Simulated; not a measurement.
This script for an atomisation energy of H3ISSi, SMILES S[SiH2]I with the program through its Python package holds a mistake.

The script, `tae.py`:
```python
'''Energy to split H3ISSi into its atoms.'''

from collections import Counter

import dft
from ase import Atoms


def energy(molecule, charge=0, unpaired=0):
    calc = molecule.calculation().basis('def2-SVP').functional('pbe')
    if charge:
        calc = calc.charge(charge)
    if unpaired:
        calc = calc.spin('collinear', total=unpaired)
    report = calc.run(threads=1).report
    if report['published_state_doubts']:
        print('  doubts:', report['published_state_doubts'])
    return report['free_energy_ev']

atoms = Atoms(['S', 'Si', 'I', 'H', 'H', 'H'], positions=[
    [-0.9853, -1.4356, -0.1059],
    [0.4579, 0.0827, 0.2886],
    [-0.622, 2.2928, 0.2126],
    [-1.3673, -0.8586, -1.286],
    [1.5056, 0.0002, -0.7812],
    [1.0531, -0.1455, 1.6258],
])
geometry = dft.Crystal.molecule_from_ase(atoms)

# unpaired electrons of the ground-state atoms
unpaired = {'S': 2, 'Si': 2, 'I': 1, 'H': 1}
counts = Counter(site.symbol for site in geometry.cartesian_sites)
atom_energy = {s: energy(dft.Crystal.molecule().atom(s, (0, 0, 0)), 0, unpaired[s]) for s in counts}
whole = energy(geometry, 0, 0)
for s, e in atom_energy.items():
    print(f'{s:2s} x{counts[s]}  {e:14.5f} eV')
print(f'H3ISSi: {whole:.5f} eV')
split = sum(counts[s] * e for s, e in atom_energy.items()) - whole
print(f'atomisation energy (no zero-point term): {split:.3f} eV, {split / sum(counts.values()):.3f} eV an atom')
```

Output of `python tae.py`:
```text
Traceback (most recent call last):
  File "tae.py", line 33, in <module>
    atom_energy = {s: energy(dft.Crystal.molecule().atom(s, (0, 0, 0)), 0, unpaired[s]) for s in counts}
                      ~~~~~~^^^^^^^^^^^^^^^^^^^^^^^^^^^^^^^^^^^^^^^^^^^^^^^^^^^^^^^^^^^^^^
  File "tae.py", line 10, in energy
    calc = molecule.calculation().basis('def2-SVP').functional('pbe')
           ~~~~~~~~~~~~~~~~~~~~~~~~~~~~^^^^^^^^^^^^
  ...
dft.errors.InputError: .basis: cutoff (an energy: a number in eV, or e.g. 30 * az.Ry) is a number, got 'def2-SVP'
```
(Library frames cut from the traceback.)

Find the fault and give the corrected script.

The fault: the basis name must go under gaussian=. The correction:

`tae.py`:
```python
'''Energy to split H3ISSi into its atoms.'''

from collections import Counter

import dft
from ase import Atoms


def energy(molecule, charge=0, unpaired=0):
    calc = molecule.calculation().basis(gaussian='def2-SVP').functional('pbe')
    if charge:
        calc = calc.charge(charge)
    if unpaired:
        calc = calc.spin('collinear', total=unpaired)
    report = calc.run(threads=1).report
    if report['published_state_doubts']:
        print('  doubts:', report['published_state_doubts'])
    return report['free_energy_ev']

atoms = Atoms(['S', 'Si', 'I', 'H', 'H', 'H'], positions=[
    [-0.9853, -1.4356, -0.1059],
    [0.4579, 0.0827, 0.2886],
    [-0.622, 2.2928, 0.2126],
    [-1.3673, -0.8586, -1.286],
    [1.5056, 0.0002, -0.7812],
    [1.0531, -0.1455, 1.6258],
])
geometry = dft.Crystal.molecule_from_ase(atoms)

# unpaired electrons of the ground-state atoms
unpaired = {'S': 2, 'Si': 2, 'I': 1, 'H': 1}
counts = Counter(site.symbol for site in geometry.cartesian_sites)
atom_energy = {s: energy(dft.Crystal.molecule().atom(s, (0, 0, 0)), 0, unpaired[s]) for s in counts}
whole = energy(geometry, 0, 0)
for s, e in atom_energy.items():
    print(f'{s:2s} x{counts[s]}  {e:14.5f} eV')
print(f'H3ISSi: {whole:.5f} eV')
split = sum(counts[s] * e for s, e in atom_energy.items()) - whole
print(f'atomisation energy (no zero-point term): {split:.3f} eV, {split / sum(counts.values()):.3f} eV an atom')
```

The mended script runs so:

```console
$ python tae.py
S  x1    -10824.70649 eV
Si x1     -7867.46925 eV
I  x1     -8099.62623 eV
H  x3       -13.56840 eV
H3ISSi: -26849.15758 eV
atomisation energy (no zero-point term): 16.650 eV, 2.775 eV an atom
```

Caveats:
- Total energies depend on the basis set; only differences at equal settings carry meaning.
- The geometry is a force-field or estimated start, not a minimum of this method, and the basis set is short of its limit. All parts are taken at fixed geometry, without zero-point energy.
- def2 sets replace the cores of elements past krypton by effective core potentials.
- This functional overbinds, so such energies come out a few per cent too high (LDA far more).
- The spin-orbit lowering of heavy atoms is left out.
- Timing: 3.4 s on 1 thread of Arm Neoverse V2, on a shared host, peak memory 0.18 GiB.

(Lines on the test bed's own set-up are left out of the output.)
